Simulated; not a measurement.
# AlRh2: relaxing cell and atoms at 20 GPa, part 2 of 2

Aim: in AlRh2, a structure type of another compound, with these elements put in, relax cell and atoms at 20 GPa, then read levels, charges and fields where it ends.

DFT, PBE, no spin polarisation, plane waves, PAW. Relaxing cell and atoms at 20 GPa. The steps go on from the part before.

### 3 The output, continued

Output, continued:

```text
SCF iter   3: F=—  HF=-26686.591541 eV  |F-HF|=—  |Δ(HF+E_count)|=   4.89e-6  Δρ=3.16e-5  dr2=8.02e-7  ethr=4.70e-8  ⟨swp⟩=2.5  Hψ=2135  notcnv=0
iter 4 did not close the SCF: its close was put off for the readings that it lacked (scf_convergence_deferred on its scf_iter line)
SCF iter   4: F=-26686.591541 eV  HF=-26686.591541 eV  |F-HF|=2.49e-8  |Δ(HF+E_count)|=   1.38e-7  Δρ=6.24e-6  dr2=4.38e-8  ethr=1.08e-9  ⟨swp⟩=2.1  Hψ=2668  notcnv=0
iter 5 did not close the SCF: its close was put off for the readings that it lacked (scf_convergence_deferred on its scf_iter line)
SCF iter   5: F=-26686.591541 eV  HF=-26686.591541 eV  |F-HF|=2.26e-10  |Δ(HF+E_count)|=   4.99e-9  Δρ=1.14e-6  dr2=9.32e-10  ethr=5.92e-11  ⟨swp⟩=2.5  Hψ=2337  notcnv=0
SCF iter   6: F=-26686.591541 eV  HF=-26686.591541 eV  |F-HF|=1.82e-11  |Δ(HF+E_count)|=  1.06e-10  Δρ=3.27e-7  dr2=7.58e-11  ethr=1.26e-12  ⟨swp⟩=4.0  Hψ=7977  notcnv=0
SCF 4 converged in 6 iterations: F = -26686.591541 eV  dr2 = 7.58e-11
relax step   4: F+E_penalty+E_count = -26686.59154110 eV  Δ(F+E_penalty+E_count) = +4.425e-2 eV  max|allowed force component| = 8.384e-18 eV/Å  Δτ_max = 0.0000 Å  P = +19.983 GPa  Ω = 85.011 Å³  energy of the carried Pulay correction = -5.237e-3 eV  (6 SCF iters, dr2 threshold 6.00e-7 eV, accepted)
Initial wavefunctions: pseudopotential atomic-orbital guess (no wavefunctions were taken with the density)
iter 1 solved again at ethr=2.16e-7 eV; its pass at ethr=3.10e-3 eV (dr2=1.60e-4 eV) is discarded
SCF iter   1: F=—  HF=-26686.595163 eV  |F-HF|=—  |Δ(HF+E_count)|=         —  Δρ=1.03e-3  dr2=2.32e-5  ethr=2.16e-7  ⟨swp⟩=3.0  Hψ=9309  notcnv=0
preconditioner: auto → Kerker (q_TF=auto, 2.666 Å⁻¹)  [metal: Δε(μ)=0.056 eV  Ē_g=6.276 eV  σ=0.100 eV  W_gap=0.14  n_scr=26 (ndim 8)  ℏωp=26.1 eV  f_vac=0.000  D(μ)=4.79/eV (n_scr^D=58)]
SCF iter   2: F=—  HF=-26686.596410 eV  |F-HF|=—  |Δ(HF+E_count)|=   1.25e-3  Δρ=5.20e-4  dr2=5.69e-6  ethr=3.13e-8  ⟨swp⟩=1.0  Hψ=1575  notcnv=0
SCF iter   3: F=—  HF=-26686.596848 eV  |F-HF|=—  |Δ(HF+E_count)|=   4.38e-4  Δρ=1.49e-5  dr2=9.17e-9  ethr=7.69e-9  ⟨swp⟩=1.0  Hψ=1575  notcnv=0
SCF iter   4: F=—  HF=-26686.596848 eV  |F-HF|=—  |Δ(HF+E_count)|=   3.17e-7  Δρ=1.04e-6  dr2=3.47e-10  ethr=1.24e-11  ⟨swp⟩=2.0  Hψ=2884  notcnv=0
SCF iter   5: F=—  HF=-26686.596848 eV  |F-HF|=—  |Δ(HF+E_count)|=  2.11e-10  Δρ=2.46e-7  dr2=6.49e-11  ethr=1.00e-12  ⟨swp⟩=1.5  Hψ=2104  notcnv=0
SCF iter   6: F=-26686.596848 eV  HF=-26686.596848 eV  |F-HF|=3.64e-12  |Δ(HF+E_count)|=  1.09e-11  Δρ=6.48e-8  dr2=5.05e-12  ethr=1.00e-12  ⟨swp⟩=5.1  Hψ=6514  notcnv=0
SCF 5 converged in 6 iterations: F = -26686.596848 eV  dr2 = 5.05e-12
relax step   5: F+E_penalty+E_count = -26686.59684803 eV  Δ(F+E_penalty+E_count) = -5.307e-3 eV  max|allowed force component| = 1.036e-17 eV/Å  Δτ_max = 0.0000 Å  P = +19.993 GPa  Ω = 85.011 Å³  stress off target by 6.79e-3 GPa  SCF on the basis re-selected at this cell (its energy is not comparable with the rows above)  (6 SCF iters)
basis re-selected at this cell: Δ(F+E_penalty+E_count) = -5.307e-3 eV, ΔP = +0.011 GPa vs the last step (what re-selecting the basis moved, of the pressure what is left beyond the Pulay correction that the steps carried, after the strain that the cell walked since its last selection, with what the two solves' SCF thresholds leave and, on support functions, any second-order correction that the steps lacked; it is no measure of the basis error at this ecutwfc). This SCF's stress stands 6.79e-3 GPa from its target on what of the cell is left free (relax.cell.stress_tol is 5.00e-2 GPa) and its largest allowed force component is 1.04e-17 eV/Å (relax.f_tol is 1.00e-2 eV/Å): within both
SCF converged after 6 iterations
Free energy (F): -26686.596848 eV
Harris-Foulkes:  -26686.596848 eV  (|F-HF|=3.64e-12)
Internal energy: -26686.433356 eV  (E = F + TS)
E sigma→0 (E₀):  -26686.515102 eV
Entropy (-TS):   -0.163492 eV (-27.249 meV/atom)
Fermi energy:    17.959840 eV
--- Per-component energies (eV) ---
  E_band       = -574.871548
  E_kinetic    = 2360.634372
  E_local      = -9656.651081  (includes V_loc(G=0)·N_el)
  E_nonlocal   = 1443.655381
  E_hartree    = 3777.687891
  E_xc         = -972.894652
  E_vxc        = -1180.302738  (∫ρ·V_xc dr)
  E_paw        = -15285.953726  (= ΣΔE_a)
  E_vpaw       = -1097.586672  (= ΣTr[D̂ρ^β])
  E_aug_tail   = 0.003555  (compensation charges beyond the density's cutoff)
  E_ewald      = -8352.915096
  E_smearing   = -0.163492  (= −TS)
  E_closure    = -0.000000  (closes the sum)
  Σ components = -26686.596848   (vs F -26686.596848, Δ=0.00e0)
--- Forces (eV/Å), atoms counted from 1 ---
  atom   1  Rh     0.00000000    -0.00000000     0.00000000
  atom   2  Rh     0.00000000     0.00000000     0.00000000
  atom   3  Rh     0.00000000     0.00000000     0.00000000
  atom   4  Rh     0.00000000     0.00000000    -0.00000000
  atom   5  Al    -0.00000000    -0.00000000    -0.00000000
  atom   6  Al     0.00000000     0.00000000     0.00000000
  max |Σ_I F_I| component: 2.10e-18 eV/Å
--- Stress (GPa, compression-positive) ---
       19.993208       0.000000       0.000000
        0.000000      19.993208       0.000000
        0.000000       0.000000      19.993208
  P = ⅓ Tr σ = 19.9932 GPa (199.932 kbar)
--- Band table (eV; the first three rows and the last of 35) ---
  k-point 0: bands = ["-60.9374", "-60.7164", "-60.7164", "-60.7164", "-29.8718", "-29.0880", "-29.0880", "-29.0880", "-28.8229", "-28.8229", "-28.3283", "-28.3283", "-28.3283", "-28.3133", "-28.3133", "-28.3133", "8.1391", "9.9481", "11.7496", "11.7496", "11.7496", "12.5354", "12.5354", "12.5354", "13.0692", "13.0692", "17.0741", "17.0741", "17.0741", "17.1274", "17.1274", "17.1274", "17.2354", "17.2894", "17.2894", "17.7026", "17.7026", "17.7026", "19.9351", "19.9351", "19.9351", "21.2409", "21.2409", "21.7165", "21.7165"]
  k-point 1: bands = ["-60.9325", "-60.7214", "-60.7164", "-60.7164", "-29.8453", "-29.0829", "-29.0759", "-29.0759", "-28.8169", "-28.8169", "-28.3492", "-28.3451", "-28.3451", "-28.3282", "-28.3160", "-28.3160", "8.2670", "10.0588", "11.7277", "11.8424", "11.8424", "12.4589", "12.6185", "12.6185", "13.1229", "13.1229", "16.4923", "16.6761", "16.6761", "16.9953", "16.9953", "17.0608", "17.1724", "17.1724", "17.2553", "17.8095", "18.0737", "18.0737", "19.6241", "19.6241", "19.9350", "20.8418", "20.8418", "21.8301", "21.9825"]
  k-point 2: bands = ["-60.9189", "-60.7354", "-60.7164", "-60.7164", "-29.7737", "-29.0649", "-29.0454", "-29.0454", "-28.7955", "-28.7955", "-28.4495", "-28.3996", "-28.3996", "-28.3282", "-28.3170", "-28.3170", "8.6403", "10.3528", "11.6356", "12.1017", "12.1017", "12.2974", "12.8150", "12.8150", "13.3305", "13.3305", "15.4619", "15.9290", "15.9290", "16.6935", "16.6935", "16.7420", "17.0275", "17.1576", "17.1576", "18.0906", "18.0906", "18.2862", "19.0819", "19.0819", "19.9348", "21.0158", "21.0158", "21.2664", "22.2775"]
  k-point 34: bands = ["-60.8423", "-60.8130", "-60.7164", "-60.7164", "-29.3847", "-29.2411", "-28.8801", "-28.8548", "-28.7576", "-28.7091", "-28.6344", "-28.6093", "-28.4971", "-28.4153", "-28.4065", "-28.3961", "10.7533", "11.0896", "11.9964", "12.5002", "12.6747", "13.1524", "13.2105", "13.2744", "13.6263", "13.6372", "14.2777", "14.3369", "14.4487", "14.9256", "15.4957", "15.7997", "15.9321", "16.0668", "16.7194", "16.9305", "17.6633", "18.1471", "18.2299", "18.2353", "20.5276", "20.9022", "21.9762", "22.6848", "25.0221"]
--- Relaxed structure (4 steps of the walk, 4 accepted, 1 SCFs on fresh bases) ---
  F+E_penalty+E_count = -26686.59684803 eV   max|allowed force component| = 1.036e-17 eV/Å   (the final SCF, on the basis selected at the relaxed cell)
  cell:  # Å, volume = 85.0109 Å³
    - [2.2929168372424903e-34, 3.4899145548921133, 3.4899145548921133]
    - [3.4899145548921124, 4.458456304388895e-35, 3.4899145548921133]
    - [3.4899145548921124, 3.4899145548921133, -2.101840963569431e-34]
  atoms:
    - { symbol: Rh, position: [0.625, 0.625, 0.625] }
    - { symbol: Rh, position: [0.12499999999999989, 0.625, 0.625] }
    - { symbol: Rh, position: [0.625, 0.625, 0.125] }
    - { symbol: Rh, position: [0.625, 0.12499999999999994, 0.625] }
    - { symbol: Al, position: [-1.002923547946225e-33, 6.71865989047046e-34, -1.5953602456396088e-34] }
    - { symbol: Al, position: [0.24999999999999994, 0.25000000000000006, 0.25] }
--- Löwdin populations: 6 sites ---
  site symbol       q [e]
     0     Rh     16.8906
     1     Rh     16.8906
     2     Rh     16.8906
     3     Rh     16.8906
     4     Al      3.0088
     5     Al      3.0088
  spilling = 0.005676 (of n_electrons = 74.000000)
--- Bader charges: 6 sites ---
  site symbol  charge [e]  shift [e]
     0     Rh     -0.7784     0.0008
     1     Rh     -0.7784     0.0008
     2     Rh     -0.7784     0.0008
     3     Rh     -0.7784     0.0008
     4     Al      1.5568     0.0015
     5     Al      1.5569     0.0015
  estimated error of the sums over rays = 2.9e-4 e
```

It took 71 s on 2 threads of Arm Neoverse N1, shared host; peak memory 0.43 GiB.

Relaxation path:

```csv
step,energy from step 1 (eV/cell),largest force component (eV/Å),pressure (GPa),volume (Å³)
1,0.0000,0.0000,42.28,79.21
2,-1.4072,0.0000,10.36,88.36
3,-1.1411,0.0000,18.82,85.38
4,-1.0968,0.0000,19.98,85.01
5,-1.1021,0.0000,19.99,85.01
```

Step 1 is the start. Step 5 repeats the geometry before on a plane-wave basis chosen anew for that cell, so the energy can jump there without any move; the table keeps such jumps.

| input's cell | before | after | change |
| --- | --- | --- | --- |
| a (Å) | 4.821 | 4.935 | +2.4 % |
| b (Å) | 4.821 | 4.935 | +2.4 % |
| c (Å) | 4.821 | 4.935 | +2.4 % |
| volume (Å³/atom) | 13.20 | 14.17 | +7.3 % |

At a target of 20 GPa the walk lowers the enthalpy E + PV, so the energy alone may rise.

### 4 Total and projected density of states

States per cell by energy window, from dos.tsv and pdos.tsv (tetrahedra; eV from the Fermi level):

```csv
from,to,total,Al s,Al p,Rh s,Rh d
-4.5,-4.0,3.53,0.02,0.55,0.10,2.80
-4.0,-3.5,2.33,0.01,0.25,0.05,1.98
-3.5,-3.0,2.62,0.02,0.22,0.11,2.21
-3.0,-2.5,2.74,0.03,0.28,0.15,2.22
-2.5,-2.0,3.29,0.03,0.31,0.17,2.69
-2.0,-1.5,2.48,0.02,0.19,0.09,2.12
-1.5,-1.0,3.24,0.02,0.11,0.09,2.97
-1.0,-0.5,3.60,0.06,0.06,0.12,3.32
-0.5,0.0,2.10,0.06,0.08,0.04,1.88
0.0,0.5,3.67,0.54,0.36,0.15,2.50
0.5,1.0,1.47,0.13,0.30,0.14,0.81
1.0,1.5,0.90,0.09,0.21,0.17,0.34
1.5,2.0,0.65,0.02,0.13,0.03,0.44
```

### 5 Charges

By element, from the tables in the log (a charge is positive for electrons lost): Löwdin charges also hold the electrons that the projection spills.

```csv
element,atoms,Bader charge (e),Bader volume (Å³),Löwdin charge (e)
Rh,4,-0.78,16.9,+0.11
Al,2,+1.56,8.7,-0.01
```

Löwdin charges rest on a small set of atomic orbitals that misses 0.6 % of the electrons, so they need not add up to the cell's charge and can differ from Bader's even in sign.

### 6 Maps of the fields

Maps in the plane spanned by a and c at height 0.625 along b (axes of the input's cell), one cell: a runs left to right (15 points from zero), c bottom to top (15 points), 60° apart. These are the smooth PAW fields, not the true ones near the nuclei.

Valence density. Values in e/Å³, 15 rows by 15 columns:
```
 0.29  0.23  0.19  0.17  0.18  0.21  0.26  0.32  0.44  0.74  1.42  1.75  1.12  0.60  0.38
 0.62  0.51  0.33  0.23  0.21  0.26  0.40  0.57  0.63  0.58  0.55  0.57  0.56  0.54  0.60
 2.26  2.38  1.20  0.48  0.29  0.33  0.65  1.68  2.54  1.85  0.83  0.48  0.43  0.56  1.12
 5.32  7.81  5.93  2.06  0.56  0.41  0.82  3.38  7.17  7.27  3.86  1.02  0.48  0.57  1.75
 6.08 12.30 13.00  6.84  1.73  0.55  0.71  3.19  9.45 13.80 10.20  3.86  0.83  0.55  1.42
 3.42 10.00 14.60 10.90  4.11  0.86  0.56  1.51  6.46 13.10 13.80  7.27  1.85  0.58  0.74
 0.96  4.13  8.67  8.80  4.71  1.20  0.50  0.61  2.14  6.46  9.45  7.17  2.54  0.63  0.44
 0.37  0.82  2.41  3.59  2.61  1.01  0.50  0.43  0.61  1.51  3.19  3.38  1.68  0.57  0.32
 0.23  0.29  0.48  0.74  0.80  0.65  0.52  0.50  0.50  0.56  0.71  0.82  0.65  0.40  0.26
 0.18  0.19  0.23  0.28  0.35  0.44  0.65  1.01  1.20  0.86  0.55  0.41  0.33  0.26  0.21
 0.16  0.16  0.17  0.19  0.23  0.35  0.80  2.61  4.71  4.11  1.73  0.56  0.29  0.21  0.18
 0.15  0.15  0.15  0.16  0.19  0.28  0.74  3.59  8.80 10.90  6.84  2.06  0.48  0.23  0.17
 0.16  0.14  0.14  0.15  0.17  0.23  0.48  2.41  8.67 14.60 13.00  5.93  1.20  0.33  0.19
 0.17  0.15  0.14  0.15  0.16  0.19  0.29  0.82  4.13 10.00 12.30  7.81  2.38  0.51  0.23
 0.21  0.17  0.16  0.15  0.16  0.18  0.23  0.37  0.96  3.42  6.08  5.32  2.26  0.62  0.29
```

ELF. Values, 15 rows by 15 columns:
```
0.25 0.28 0.32 0.34 0.33 0.30 0.26 0.25 0.24 0.26 0.37 0.42 0.33 0.25 0.25
0.24 0.24 0.23 0.28 0.30 0.26 0.23 0.24 0.24 0.25 0.26 0.23 0.24 0.26 0.25
0.47 0.51 0.38 0.23 0.25 0.23 0.27 0.45 0.51 0.43 0.28 0.25 0.28 0.24 0.33
0.67 0.73 0.69 0.47 0.23 0.24 0.28 0.58 0.72 0.72 0.60 0.31 0.25 0.23 0.42
0.69 0.77 0.77 0.71 0.41 0.25 0.26 0.55 0.75 0.77 0.76 0.60 0.28 0.26 0.37
0.57 0.76 0.77 0.77 0.61 0.28 0.26 0.39 0.70 0.78 0.77 0.72 0.43 0.25 0.26
0.30 0.62 0.74 0.74 0.64 0.34 0.25 0.24 0.46 0.70 0.75 0.72 0.51 0.24 0.24
0.23 0.30 0.52 0.59 0.50 0.31 0.24 0.28 0.24 0.39 0.55 0.58 0.45 0.24 0.25
0.29 0.24 0.24 0.28 0.27 0.25 0.26 0.24 0.25 0.26 0.26 0.28 0.27 0.23 0.26
0.33 0.33 0.29 0.25 0.23 0.25 0.25 0.31 0.34 0.28 0.25 0.24 0.23 0.26 0.30
0.35 0.35 0.34 0.32 0.28 0.23 0.27 0.50 0.64 0.61 0.41 0.23 0.25 0.30 0.33
0.35 0.33 0.33 0.35 0.32 0.25 0.28 0.59 0.74 0.77 0.71 0.47 0.23 0.28 0.34
0.35 0.33 0.32 0.33 0.34 0.29 0.24 0.52 0.74 0.77 0.77 0.69 0.38 0.23 0.32
0.34 0.34 0.33 0.33 0.35 0.33 0.24 0.30 0.62 0.76 0.77 0.73 0.51 0.24 0.28
0.31 0.34 0.35 0.35 0.35 0.33 0.29 0.23 0.30 0.57 0.69 0.67 0.47 0.24 0.25
```

Atoms within 0.2 Å of the plane, in fractions of a and c: Rh at (0.62, 0.62), Rh at (0.12, 0.62), Rh at (0.62, 0.12).

At the density minimum on some short contacts:

```csv
contact,length (Å),minimum at (fraction),density (e/Å³),ELF
Rh1–Rh2,2.468,0.50,0.546,0.26
```

### 7 Results

This closing draws on all 2 parts.

| quantity | value |
| --- | --- |
| moves | 3 |
| largest move | 0.00 Å |
| space group (0.01 Å), before / after | Fd-3m / Fd-3m |
| cell | a = 4.935 Å, b = 4.935 Å, c = 4.935 Å, α = 60.00°, β = 60.00°, γ = 60.00° |
| volume | 14.17 Å³/atom (+7.3 %) |
| pressure at the end | 19.99 GPa |
| character | metal |
| density of states, mean within 0.25 eV of the Fermi level | 4.2 per eV per cell |
| Bader charges | Rh -0.78, Al +1.56 e |

The volume grew by 7.3 %, and the atoms end where they began within the cell. The run held to 48 symmetry operations, so a lower structure without them is not ruled out. By Bader's partition Al gives up most (+1.56 e) and Rh takes most (-0.78 e).
